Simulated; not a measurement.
# CdPd2: a trial structure relaxed

Aim: relax CdPd2 from this start, AlB2 type (P6/mmm, No. 191), and see where it ends.

Program: an electronic-structure code. Level of theory: DFT PBE, scalar-relativistic, plane waves, PAW. These are calculated values, not measurements.

**1. The system as given**

The structure is hexagonal, space group P6/mmm (No. 191). The conventional cell has a = 3.744 Å, b = 3.744 Å, c = 4.043 Å, α = 90.00°, β = 90.00°, γ = 120.00°. Cd (site symmetry 6/mmm) is surrounded by 12 Pd at 2.96 Å. Pd (site symmetry -6m2) has 3 Pd at 2.16 Å as nearest neighbours.

Coordinates:

```
Cd Pd
1.0
     3.74442    0.00000    0.00000
    -1.87221    3.24277    0.00000
     0.00000    0.00000    4.04298
Cd Pd
1 2
Direct
  0.00000 0.00000 0.00000
  0.33333 0.66667 0.50000
  0.66667 0.33333 0.50000
```

**2. Quick check of gap, pressure and forces**

Input file input.yaml:

```yaml
crystal:
  lattice:
    - [3.7444226549, 0.0, 0.0]
    - [-1.8722113274, 3.2427651417, 0.0]
    - [0.0, 0.0, 4.0429812719]
  atoms:
    - { symbol: Cd, position: [0.0, 0.0, 0.0] }
    - { symbol: Pd, position: [0.3333333333, 0.6666666667, 0.5] }
    - { symbol: Pd, position: [0.6666666667, 0.3333333333, 0.5] }
basis:
  ecutwfc: 420
kpoints:
  mp_grid: { grid: [6, 6, 4] }
hamiltonian:
  xc: pbe
scf:
  occupations: { method: gaussian, width: 0.1 }
  lower_state_search: "off"
output:
  forces: true
  stress: true
  eigenvalues: true
```

Launch:

```console
$ dft run input.yaml --threads 1 --pin off --max-ram 2560MiB --backend cpu --events-out ev --progress --plain --runs-dir out
```

The program printed, shortened:

```text
[...]
SCF converged after 7 iterations
Free energy (F): -22196.882723 eV
[...]
E sigma→0 (E₀):  -22196.880223 eV
Entropy (-TS):   -0.005000 eV (-1.667 meV/atom)
Fermi energy:    18.616678 eV
[...]
--- Forces (eV/Å), atoms counted from 1 ---
  atom   1  Cd     0.00000000    -0.00000000     0.00000000
  atom   2  Pd     0.00000000    -0.00000000     0.00000000
  atom   3  Pd    -0.00000000     0.00000000    -0.00000000
[...]
--- Stress (GPa, compression-positive) ---
       80.320895       0.000000       0.000000
        0.000000      80.320895      -0.000000
        0.000000      -0.000000      -0.046549
  P = ⅓ Tr σ = 53.5317 GPa (535.317 kbar)
--- Band table (eV; the first three rows and the last of 21) ---
[...]
```

Wall time 2.2 s (1 thread of Arm Neoverse V1, shared host); peak memory 0.31 GiB.

From the probe: pressure 53.5 GPa, largest force 0.00 eV/Å, gap on this mesh none (metal). With stress or forces this large, a rough relaxation on a coarse mesh goes ahead of the careful one.

**3. A loose first relaxation**

Changes to input.yaml since step 2:

```diff
@@ -22 +22,6 @@
   eigenvalues: true
+relax:
+  adjacent_minimum: "off"
+  f_tol: 0.04
+  max_steps: 70
+  cell: { stress_tol: 0.4 }
```

Launch:

```console
$ dft run input.yaml --threads 1 --pin off --max-ram 2560MiB --backend cpu --events-out ev --progress --plain --runs-dir out
```

The program printed:

```text
Warning: RAYON_NUM_THREADS=1 ignored (pool sized by the plan → 1); use --threads N
Engine: dft, aarch64-unknown-linux-gnu
Pseudopotentials: kind: paw
Pseudopotential: Cd, paw, valence charge 20, recommended cutoff 420 eV (normal), Cd.paw
Pseudopotential: Pd, paw, valence charge 18, recommended cutoff 420 eV (normal), Pd.paw
Functional definition: PBE
  parameter kappa = 0.804
  parameter beta = 0.06672455060314922
  exchange = pbe_x(kappa = kappa, mu = beta*pi^2/3)
  correlation = pbe_c(beta = beta)
Crystal: 3 atoms, lattice volume = 49.091 Å³
Basis set: ecut = 420 eV, 973 PW (Γ), exchange–correlation on 54×54×60 points (8 copies of the dense FFT grid, shifted against one another)
Bands: 34, of which v1, the nominal top of the filled ones, is band 28 counted from 1 (27 counted from 0)
Symmetry: 24 space group operations
Space group: P6/mmm (ITA 191), of the structure as read, at distance tolerance 3.7e-5 Å
k-points: 21 of 144
Non-local potential: Cd, projectors of the file, l = 0: 3, l = 1: 2, l = 2: 2, l = 3: 1
Non-local potential: Pd, projectors of the file, l = 0: 2, l = 1: 2, l = 2: 2, l = 3: 1
PAW form: soft (Blöchl's): semilocal exchange-correlation on the pseudo side does not see the compensation charge
PAW one-centre angular grid: Cd, 590 points (default); XC on 64 Gauss nodes
PAW one-centre angular grid: Pd, 590 points (default); XC on 64 Gauss nodes
Initial density: superposition of atomic densities (neutral atoms: chi_scale 0, normalization atom), corrected by the library's trained network
Initial wavefunctions: pseudopotential atomic-orbital guess
Functional: x = pbe(κ = 0.804, μ = 0.2195149727645171), c = pbe(β = 0.06672455060314922)
SCF iter   1: F=—  HF=-22196.894084 eV  |F-HF|=—  |Δ(HF+E_count)|=         —  Δρ=9.79e-3  dr2=5.85e-2  ethr=1.77e-3  ⟨swp⟩=5.8  Hψ=2749  notcnv=0  defer=4
preconditioner: auto → Resta (q_TF=auto, 2.789 Å⁻¹)  ε∞=8.1  [insulator: Δε(μ)=0.502 eV  Ē_g=11.248 eV  σ=0.100 eV  W_gap=0.90  n_scr=20 (ndim 8)  ℏωp=30.0 eV  f_vac=0.000  D(μ)=1.04/eV (n_scr^D=8)  ε∞_Penn≈8.1]
SCF iter   2: F=—  HF=-22196.885852 eV  |F-HF|=—  |Δ(HF+E_count)|=   8.23e-3  Δρ=4.48e-3  dr2=1.36e-2  ethr=1.04e-4  ⟨swp⟩=1.0  Hψ=882  notcnv=0  defer=6
SCF iter   3: F=—  HF=-22196.882904 eV  |F-HF|=—  |Δ(HF+E_count)|=   2.95e-3  Δρ=8.38e-4  dr2=7.44e-4  ethr=2.43e-5  ⟨swp⟩=2.0  Hψ=787  notcnv=0  defer=6
SCF iter   4: F=—  HF=-22196.882740 eV  |F-HF|=—  |Δ(HF+E_count)|=   1.64e-4  Δρ=2.24e-4  dr2=2.24e-5  ethr=1.33e-6  ⟨swp⟩=2.0  Hψ=885  notcnv=0  defer=6
SCF iter   5: F=—  HF=-22196.882723 eV  |F-HF|=—  |Δ(HF+E_count)|=   1.72e-5  Δρ=5.54e-5  dr2=1.35e-6  ethr=4.01e-8  ⟨swp⟩=2.7  Hψ=1134  notcnv=0  defer=6
SCF iter   6: F=—  HF=-22196.882723 eV  |F-HF|=—  |Δ(HF+E_count)|=   9.11e-8  Δρ=1.90e-5  dr2=1.73e-7  ethr=1.79e-10  ⟨swp⟩=8.4  Hψ=2905  notcnv=0
SCF iter   7: F=-22196.882723 eV  HF=-22196.882723 eV  |F-HF|=1.09e-10  |Δ(HF+E_count)|=   4.30e-9  Δρ=3.84e-6  dr2=7.53e-9  ethr=1.79e-10  ⟨swp⟩=4.0  Hψ=2218  notcnv=0
SCF 1 converged in 7 iterations: F = -22196.882723 eV  dr2 = 7.53e-9
relax step   1: F+E_penalty+E_count = -22196.88272315 eV  Δ(F+E_penalty+E_count) = +0.000e0 eV  max|allowed force component| = 4.934e-17 eV/Å  Δτ_max = 0.0000 Å  P = +53.532 GPa  Ω = 49.091 Å³  (7 SCF iters, dr2 threshold 1.00e-7 eV, accepted)
Crystal: 3 atoms, lattice volume = 53.980 Å³
Basis set: ecut = 420 eV, 1057 PW (Γ), exchange–correlation on 54×54×60 points (8 copies of the dense FFT grid, shifted against one another)
Initial density: handed on by an earlier stage of this run
Initial wavefunctions: those handed on with the density
iter 1 solved again at ethr=1.55e-4 eV; its pass at ethr=3.10e-3 eV (dr2=8.68e-2 eV) is discarded
SCF iter   1: F=—  HF=-22198.694433 eV  |F-HF|=—  |Δ(HF+E_count)|=         —  Δρ=9.82e-3  dr2=8.74e-2  ethr=1.55e-4  ⟨swp⟩=1.3  Hψ=3788  notcnv=0
preconditioner: auto → Resta (q_TF=auto, 2.745 Å⁻¹)  ε∞=8.5  [insulator: Δε(μ)=0.257 eV  Ē_g=10.447 eV  σ=0.100 eV  W_gap=0.53  n_scr=20 (ndim 8)  ℏωp=28.6 eV  f_vac=0.000  D(μ)=0.57/eV (n_scr^D=0)  ε∞_Penn≈8.5]
SCF iter   2: F=—  HF=-22198.679567 eV  |F-HF|=—  |Δ(HF+E_count)|=   1.49e-2  Δρ=5.94e-3  dr2=3.37e-2  ethr=1.55e-4  ⟨swp⟩=1.0  Hψ=714  notcnv=0
SCF iter   3: F=—  HF=-22198.669835 eV  |F-HF|=—  |Δ(HF+E_count)|=   9.73e-3  Δρ=7.60e-4  dr2=3.97e-4  ethr=6.01e-5  ⟨swp⟩=2.0  Hψ=873  notcnv=0
SCF iter   4: F=—  HF=-22198.669782 eV  |F-HF|=—  |Δ(HF+E_count)|=   5.32e-5  Δρ=3.53e-4  dr2=4.09e-5  ethr=7.09e-7  ⟨swp⟩=2.0  Hψ=1103  notcnv=0
SCF iter   5: F=—  HF=-22198.669765 eV  |F-HF|=—  |Δ(HF+E_count)|=   1.63e-5  Δρ=4.62e-5  dr2=8.39e-7  ethr=7.31e-8  ⟨swp⟩=2.6  Hψ=1244  notcnv=0
SCF iter   6: F=-22198.669766 eV  HF=-22198.669766 eV  |F-HF|=3.05e-8  |Δ(HF+E_count)|=   4.49e-7  Δρ=1.17e-5  dr2=5.51e-8  ethr=5.36e-10  ⟨swp⟩=7.0  Hψ=2771  notcnv=0
SCF 2 converged in 6 iterations: F = -22198.669766 eV  dr2 = 5.51e-8
relax step   2: F+E_penalty+E_count = -22198.66976588 eV  Δ(F+E_penalty+E_count) = -1.787e0 eV  max|allowed force component| = 1.789e-16 eV/Å  Δτ_max = 0.0000 Å  P = +23.441 GPa  Ω = 53.980 Å³  energy of the carried Pulay correction = -3.536e-3 eV  (6 SCF iters, dr2 threshold 3.00e-7 eV, accepted)
Crystal: 3 atoms, lattice volume = 55.933 Å³
Basis set: ecut = 420 eV, 1117 PW (Γ), exchange–correlation on 54×54×60 points (8 copies of the dense FFT grid, shifted against one another)
iter 1 solved again at ethr=3.23e-5 eV; its pass at ethr=3.10e-3 eV (dr2=1.81e-2 eV) is discarded
SCF iter   1: F=—  HF=-22199.584460 eV  |F-HF|=—  |Δ(HF+E_count)|=         —  Δρ=7.17e-3  dr2=1.79e-2  ethr=3.23e-5  ⟨swp⟩=1.6  Hψ=3969  notcnv=0
preconditioner: auto → Resta (q_TF=auto, 2.729 Å⁻¹)  ε∞=8.8  [insulator: Δε(μ)=0.174 eV  Ē_g=10.070 eV  σ=0.100 eV  W_gap=0.60  n_scr=20 (ndim 8)  ℏωp=28.1 eV  f_vac=0.000  D(μ)=1.13/eV (n_scr^D=8)  ε∞_Penn≈8.8]
SCF iter   2: F=—  HF=-22199.581915 eV  |F-HF|=—  |Δ(HF+E_count)|=   2.54e-3  Δρ=4.08e-3  dr2=6.66e-3  ethr=3.19e-5  ⟨swp⟩=1.0  Hψ=714  notcnv=0
SCF iter   3: F=—  HF=-22199.581046 eV  |F-HF|=—  |Δ(HF+E_count)|=   8.69e-4  Δρ=6.37e-4  dr2=2.64e-4  ethr=1.19e-5  ⟨swp⟩=2.3  Hψ=976  notcnv=0
SCF iter   4: F=—  HF=-22199.581046 eV  |F-HF|=—  |Δ(HF+E_count)|=   2.05e-7  Δρ=2.45e-4  dr2=5.27e-5  ethr=4.72e-7  ⟨swp⟩=2.0  Hψ=932  notcnv=0
SCF iter   5: F=—  HF=-22199.581041 eV  |F-HF|=—  |Δ(HF+E_count)|=   4.55e-6  Δρ=6.52e-5  dr2=3.32e-6  ethr=9.40e-8  ⟨swp⟩=2.0  Hψ=1124  notcnv=0
SCF iter   6: F=—  HF=-22199.581040 eV  |F-HF|=—  |Δ(HF+E_count)|=   6.79e-7  Δρ=2.60e-5  dr2=4.77e-7  ethr=5.93e-9  ⟨swp⟩=2.0  Hψ=1204  notcnv=0
SCF iter   7: F=-22199.581040 eV  HF=-22199.581040 eV  |F-HF|=3.35e-10  |Δ(HF+E_count)|=   8.21e-8  Δρ=6.28e-6  dr2=1.63e-8  ethr=5.36e-10  ⟨swp⟩=5.0  Hψ=2605  notcnv=0
SCF 3 converged in 7 iterations: F = -22199.581040 eV  dr2 = 1.63e-8
relax step   3: F+E_penalty+E_count = -22199.58104034 eV  Δ(F+E_penalty+E_count) = -9.113e-1 eV  max|allowed force component| = 4.318e-16 eV/Å  Δτ_max = 0.0000 Å  P = +9.324 GPa  Ω = 55.933 Å³  energy of the carried Pulay correction = -5.338e-3 eV  (7 SCF iters, dr2 threshold 3.00e-7 eV, accepted)
[... from here on, the SCF cycles and remarks between the steps are left out ...]
relax step   4: F+E_penalty+E_count = -22199.94363093 eV  Δ(F+E_penalty+E_count) = -3.626e-1 eV  max|allowed force component| = 2.159e-16 eV/Å  Δτ_max = 0.0000 Å  P = +3.053 GPa  Ω = 56.126 Å³  energy of the carried Pulay correction = -5.952e-3 eV  (7 SCF iters, dr2 threshold 3.00e-7 eV, accepted)
relax step   5: F+E_penalty+E_count = -22200.14183362 eV  Δ(F+E_penalty+E_count) = -1.982e-1 eV  max|allowed force component| = 2.652e-16 eV/Å  Δτ_max = 0.0000 Å  P = +0.509 GPa  Ω = 55.081 Å³  energy of the carried Pulay correction = -5.734e-3 eV  (6 SCF iters, dr2 threshold 3.00e-7 eV, accepted)
relax step   6: F+E_penalty+E_count = -22200.33639461 eV  Δ(F+E_penalty+E_count) = -1.946e-1 eV  max|allowed force component| = 2.220e-16 eV/Å  Δτ_max = 0.0000 Å  P = -0.408 GPa  Ω = 53.326 Å³  energy of the carried Pulay correction = -5.004e-3 eV  (6 SCF iters, dr2 threshold 3.00e-7 eV, accepted)
relax step   7: F+E_penalty+E_count = -22200.54757959 eV  Δ(F+E_penalty+E_count) = -2.112e-1 eV  max|allowed force component| = 1.049e-16 eV/Å  Δτ_max = 0.0000 Å  P = -0.134 GPa  Ω = 51.287 Å³  energy of the carried Pulay correction = -4.026e-3 eV  (6 SCF iters, dr2 threshold 3.00e-7 eV, accepted)
relax step   8: F+E_penalty+E_count = -22200.63135794 eV  Δ(F+E_penalty+E_count) = -8.378e-2 eV  max|allowed force component| = 1.295e-16 eV/Å  Δτ_max = 0.0000 Å  P = +1.680 GPa  Ω = 49.116 Å³  energy of the carried Pulay correction = -2.889e-3 eV  (7 SCF iters, dr2 threshold 3.00e-7 eV, accepted)
relax step   9: F+E_penalty+E_count = -22200.63004728 eV  Δ(F+E_penalty+E_count) = +1.311e-3 eV  max|allowed force component| = 7.401e-17 eV/Å  Δτ_max = 0.0000 Å  P = -1.848 GPa  Ω = 49.908 Å³  energy of the carried Pulay correction = -3.487e-3 eV  (6 SCF iters, dr2 threshold 3.00e-7 eV, rejected (line search))
relax step  10: F+E_penalty+E_count = -22200.63330487 eV  Δ(F+E_penalty+E_count) = -1.947e-3 eV  max|allowed force component| = 2.159e-16 eV/Å  Δτ_max = 0.0000 Å  P = -0.016 GPa  Ω = 49.518 Å³  energy of the carried Pulay correction = -3.186e-3 eV  (7 SCF iters, accepted)
relax step  11: F+E_penalty+E_count = -22200.79016267 eV  Δ(F+E_penalty+E_count) = -1.569e-1 eV  max|allowed force component| = 1.357e-16 eV/Å  Δτ_max = 0.0000 Å  P = +5.361 GPa  Ω = 49.518 Å³  stress off target by 7.98e0 GPa  SCF on the basis re-selected at this cell (its energy is not comparable with the rows above)  (7 SCF iters)
relax step  12: F+E_penalty+E_count = -22200.84230933 eV  Δ(F+E_penalty+E_count) = -5.215e-2 eV  max|allowed force component| = 2.097e-16 eV/Å  Δτ_max = 0.0000 Å  P = +1.985 GPa  Ω = 50.427 Å³  energy of the carried Pulay correction = -4.745e-4 eV  (6 SCF iters, dr2 threshold 3.00e-7 eV, accepted)
relax step  13: F+E_penalty+E_count = -22200.84948387 eV  Δ(F+E_penalty+E_count) = -7.175e-3 eV  max|allowed force component| = 1.264e-16 eV/Å  Δτ_max = 0.0000 Å  P = -0.098 GPa  Ω = 51.151 Å³  energy of the carried Pulay correction = -8.906e-4 eV  (6 SCF iters, dr2 threshold 3.00e-7 eV, accepted)
Basis set: ecut = 420 eV, 975 PW (Γ), exchange–correlation on 64×64×40 points (8 copies of the dense FFT grid, shifted against one another)
iter 1 solved again at ethr=1.15e-8 eV; its pass at ethr=3.10e-3 eV (dr2=6.44e-6 eV) is discarded
SCF iter   1: F=—  HF=-22200.849913 eV  |F-HF|=—  |Δ(HF+E_count)|=         —  Δρ=2.53e-4  dr2=1.40e-6  ethr=1.15e-8  ⟨swp⟩=3.1  Hψ=4513  notcnv=0
preconditioner: auto → Kerker (q_TF=auto, 2.770 Å⁻¹)  [metal: Δε(μ)=0.033 eV  Ē_g=10.576 eV  σ=0.100 eV  W_gap=0.18  n_scr=26 (ndim 8)  ℏωp=29.4 eV  f_vac=0.000  D(μ)=1.70/eV (n_scr^D=8)]
SCF iter   2: F=—  HF=-22200.850028 eV  |F-HF|=—  |Δ(HF+E_count)|=   1.15e-4  Δρ=1.29e-4  dr2=3.59e-7  ethr=2.50e-9  ⟨swp⟩=2.2  Hψ=1242  notcnv=0
SCF iter   3: F=—  HF=-22200.850052 eV  |F-HF|=—  |Δ(HF+E_count)|=   2.37e-5  Δρ=1.05e-5  dr2=6.56e-9  ethr=6.41e-10  ⟨swp⟩=2.7  Hψ=1269  notcnv=0
iter 4 did not close the SCF: its close was put off for the readings that it lacked (scf_convergence_deferred on its scf_iter line)
SCF iter   4: F=-22200.850052 eV  HF=-22200.850052 eV  |F-HF|=1.82e-11  |Δ(HF+E_count)|=   1.20e-7  Δρ=1.51e-6  dr2=9.98e-10  ethr=1.17e-11  ⟨swp⟩=2.3  Hψ=1087  notcnv=0
iter 5 did not close the SCF: its close was put off for the readings that it lacked (scf_convergence_deferred on its scf_iter line)
SCF iter   5: F=-22200.850052 eV  HF=-22200.850052 eV  |F-HF|=1.46e-11  |Δ(HF+E_count)|=  3.57e-10  Δρ=3.97e-7  dr2=7.38e-11  ethr=1.78e-12  ⟨swp⟩=2.6  Hψ=1050  notcnv=0
SCF iter   6: F=-22200.850052 eV  HF=-22200.850052 eV  |F-HF|=0.00e0  |Δ(HF+E_count)|=  7.28e-12  Δρ=1.33e-7  dr2=1.24e-11  ethr=1.00e-12  ⟨swp⟩=2.0  Hψ=1896  notcnv=0
SCF 14 converged in 6 iterations: F = -22200.850052 eV  dr2 = 1.24e-11
relax step  14: F+E_penalty+E_count = -22200.85005202 eV  Δ(F+E_penalty+E_count) = -5.681e-4 eV  max|allowed force component| = 8.018e-17 eV/Å  Δτ_max = 0.0000 Å  P = -0.140 GPa  Ω = 51.151 Å³  stress off target by 2.35e-1 GPa  SCF on the basis re-selected at this cell (its energy is not comparable with the rows above)  (6 SCF iters)
basis re-selected at this cell: Δ(F+E_penalty+E_count) = -5.681e-4 eV, ΔP = -0.042 GPa vs the last step (what re-selecting the basis moved, of the pressure what is left beyond the Pulay correction that the steps carried, after the strain that the cell walked since its last selection, with what the two solves' SCF thresholds leave and, on support functions, any second-order correction that the steps lacked; it is no measure of the basis error at this ecutwfc). The dense FFT grid was sized anew with the basis: this SCF ran on 32×32×20 points, the steps before it on 30×30×20, so part of this shift can come from that change (see relax.cell in the input reference). This SCF's stress stands 2.35e-1 GPa from its target on what of the cell is left free (relax.cell.stress_tol is 4.00e-1 GPa) and its largest allowed force component is 8.02e-17 eV/Å (relax.f_tol is 4.00e-2 eV/Å): within both
SCF converged after 6 iterations
Free energy (F): -22200.850052 eV
Harris-Foulkes:  -22200.850052 eV  (|F-HF|=0.00e0)
Internal energy: -22200.841532 eV  (E = F + TS)
E sigma→0 (E₀):  -22200.845792 eV
Entropy (-TS):   -0.008520 eV (-2.840 meV/atom)
Fermi energy:    17.385555 eV
--- Per-component energies (eV) ---
  E_band       = -686.127429
  E_kinetic    = 1533.814134
  E_local      = -6473.514408  (includes V_loc(G=0)·N_el)
  E_nonlocal   = 467.887235
  E_hartree    = 2815.221529
  E_xc         = -514.489767
  E_vxc        = -645.406952  (∫ρ·V_xc dr)
  E_paw        = -11583.971089  (= ΣΔE_a)
  E_vpaw       = -1199.351040  (= ΣTr[D̂ρ^β])
  E_aug_tail   = 0.000418  (compensation charges beyond the density's cutoff)
  E_ewald      = -8445.789584
  E_smearing   = -0.008520  (= −TS)
  E_closure    = -0.000000  (closes the sum)
  Σ components = -22200.850052   (vs F -22200.850052, Δ=0.00e0)
--- Forces (eV/Å), atoms counted from 1 ---
  atom   1  Cd     0.00000000     0.00000000     0.00000000
  atom   2  Pd    -0.00000000     0.00000000    -0.00000000
  atom   3  Pd     0.00000000     0.00000000     0.00000000
  max |Σ_I F_I| component: 3.70e-17 eV/Å
--- Stress (GPa, compression-positive) ---
       -0.235466       0.000000      -0.000000
        0.000000      -0.235466      -0.000000
       -0.000000      -0.000000       0.052427
  P = ⅓ Tr σ = -0.1395 GPa (-1.395 kbar)
--- Band table (eV; the first three rows and the last of 21) ---
  k-point 0: bands = ["-85.0509", "-66.5998", "-66.5540", "-46.1204", "-46.0782", "-46.0782", "-32.4518", "-32.4518", "-32.2319", "-32.2319", "-32.2129", "-32.1702", "7.9759", "8.9664", "8.9664", "9.4161", "9.4161", "9.6624", "13.4382", "14.0315", "14.0315", "14.2534", "14.6307", "14.6307", "15.6465", "15.6465", "16.6701", "16.6701", "21.6527", "22.5402", "22.5402", "22.6260", "22.6260", "24.5832"]
  k-point 1: bands = ["-85.0482", "-66.5927", "-66.5471", "-46.1587", "-46.0750", "-46.0750", "-32.4427", "-32.4427", "-32.3036", "-32.2561", "-32.2246", "-32.2246", "8.8071", "8.8781", "8.8781", "8.9738", "8.9738", "10.8369", "14.3458", "14.5065", "14.5065", "14.6140", "14.6140", "15.0608", "15.0608", "15.7252", "16.0432", "16.0432", "22.3527", "23.4776", "23.7672", "23.7672", "24.1369", "24.1369"]
  k-point 2: bands = ["-85.0456", "-66.5856", "-66.5403", "-46.1969", "-46.0718", "-46.0718", "-32.4336", "-32.4336", "-32.3934", "-32.3412", "-32.2174", "-32.2174", "8.4330", "8.4330", "8.9737", "8.9737", "9.5611", "12.8901", "14.0513", "14.0513", "15.0005", "15.0005", "15.0950", "15.0950", "15.5251", "15.5251", "15.6977", "17.6222", "18.8097", "25.2876", "25.5591", "25.5591", "25.6351", "26.0471"]
  k-point 20: bands = ["-85.0456", "-66.5629", "-66.5629", "-46.1969", "-46.0718", "-46.0718", "-32.4572", "-32.3672", "-32.3672", "-32.3259", "-32.3259", "-32.1933", "8.4518", "8.4518", "9.1553", "9.1553", "9.5431", "12.9547", "13.3708", "13.9085", "13.9085", "14.4779", "14.4779", "15.7692", "16.8725", "16.8725", "17.1477", "17.8578", "20.6799", "20.6799", "20.9369", "22.0702", "22.0702", "29.3273"]
--- Relaxed structure (12 steps of the walk, 11 accepted, 2 SCFs on fresh bases) ---
  F+E_penalty+E_count = -22200.85005202 eV   max|allowed force component| = 8.018e-17 eV/Å   (the final SCF, on the basis selected at the relaxed cell)
  cell:  # Å, volume = 51.1505 Å³
    - [4.589074138209278, -3.537924408645747e-11, -4.3122332218822085e-29]
    - [-2.294537069074, 3.9742547835571043, 4.844100947289366e-18]
    - [1.0987156116260443e-33, 6.039478208675498e-18, 2.804589460332457]
  atoms:
    - { symbol: Cd, position: [-2.6397156628753654e-34, -3.217044737142318e-35, 9.273015376718553e-69] }
    - { symbol: Pd, position: [0.33333333333333337, 0.6666666666666666, 0.49999999999999994] }
    - { symbol: Pd, position: [0.6666666666666666, 0.3333333333333333, 0.49999999999999994] }
```

Run time: 32 s. Hardware: 1 thread of Arm Neoverse V1, shared host; peak memory 0.33 GiB.

The steps of the relaxation:

```
step  energy from step 1 (eV/cell)  largest force component (eV/Å)  pressure (GPa)  volume (Å³)
   1                        0.0000                          0.0000           53.53        49.09
   2                       -1.7870                          0.0000           23.44        53.98
   3                       -2.6983                          0.0000            9.32        55.93
   4                       -3.0609                          0.0000            3.05        56.13
   5                       -3.2591                          0.0000            0.51        55.08
   6                       -3.4537                          0.0000           -0.41        53.33
   7                       -3.6649                          0.0000           -0.13        51.29
   8                       -3.7486                          0.0000            1.68        49.12
   9                       -3.7473                          0.0000           -1.85        49.91
  10                       -3.7506                          0.0000           -0.02        49.52
  11                       -3.9074                          0.0000            5.36        49.52
  12                       -3.9596                          0.0000            1.98        50.43
  13                       -3.9668                          0.0000           -0.10        51.15
  14                       -3.9673                          0.0000           -0.14        51.15
```

Step 1 is the start. Steps 11, 14 each repeat the geometry before them on a plane-wave basis chosen anew, so the energy can jump there without any move. Step 9 was tried and not accepted.

|  | before | after | change |
| --- | --- | --- | --- |
| a (Å) | 3.744 | 4.589 | +22.6 % |
| b (Å) | 3.744 | 4.589 | +22.6 % |
| c (Å) | 4.043 | 2.805 | -30.6 % |
| volume (Å³/atom) | 16.36 | 17.05 | +4.2 % |
| shortest distance (Å) | 2.162 | 2.650 | +22.6 % |
| space group (0.01 Å) | P6/mmm | P6/mmm | same |

Forces and stress were held to the start's 24 operations: a distortion of lower symmetry was not tested.

(Part 1 of 2 ends here.)
